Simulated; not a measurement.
# SrSnP: the cost of one run

Computed with an electronic-structure code (DFT PBE, scalar-relativistic, plane waves, PAW, unless a step's input says otherwise).

## (1) Starting point

The structure is tetragonal, space group P4/nmm (No. 129). The conventional cell has a = 4.381 Å, b = 4.381 Å, c = 8.982 Å, α = 90.00°, β = 90.00°, γ = 90.00°. Around Sr (site symmetry 4mm) lie 5 P at 3.07 to 3.10 Å and 1 Sn at 3.46 Å. Sn (site symmetry 4mm) is surrounded by 1 P at 2.46 Å. P (site symmetry 4mm) is surrounded by 1 Sn at 2.46 Å and 5 Sr at 3.07 to 3.10 Å.

Coordinates:

```cif
data_structure
_symmetry_space_group_name_H-M 'P4/nmm:1'
_symmetry_Int_Tables_number 129
_cell_length_a 4.3812
_cell_length_b 4.3812
_cell_length_c 8.9822
_cell_angle_alpha 90.000
_cell_angle_beta 90.000
_cell_angle_gamma 90.000
_cell_volume 172.41
loop_
_atom_site_label
_atom_site_type_symbol
_atom_site_symmetry_multiplicity
_atom_site_Wyckoff_symbol
_atom_site_fract_x
_atom_site_fract_y
_atom_site_fract_z
_atom_site_occupancy
Sr1 Sr 2 c 0.00000 0.50000 0.66746 1
Sn1 Sn 2 c 0.50000 0.00000 0.94737 1
P1 P 2 c 0.00000 0.50000 0.32606 1
```

The structure comes from the Materials Project (structure only).

## (2) A change within the space group

What differs from the listed cell: strain xx, yy, zz, yz, xz, xy = -0.5, -0.5, +5.5, +0.0, +0.0, +0.0 %; atoms moved by 0.15 Å root mean square, at most 0.23 Å.

input.yaml reads:

```yaml
crystal:
  lattice:
    - [4.3580114757, 0.0, 0.0]
    - [0.0, 4.3580114757, 0.0]
    - [0.0, 0.0, 9.4736623583]
  atoms:
    - { symbol: Sr, position: [0.0, 0.5, 0.6539213257] }
    - { symbol: Sr, position: [0.5, 0.0, 0.3460786743] }
    - { symbol: Sn, position: [0.5, 0.0, 0.972723535] }
    - { symbol: Sn, position: [0.0, 0.5, 0.027276465] }
    - { symbol: P, position: [0.0, 0.5, 0.3292769585] }
    - { symbol: P, position: [0.5, 0.0, 0.6707230415] }
basis:
  ecutwfc: 420
kpoints:
  mp_grid: { grid: [8, 8, 4] }
hamiltonian:
  xc: pbe
scf:
  occupations: { method: gaussian, width: 0.1 }
output:
  forces: true
  stress: true
  eigenvalues: true
```

Q: Estimate wall time and peak memory on 1 thread of an x86-64 CPU, shared host.

About 14 s, with a peak of 0.58 GiB.
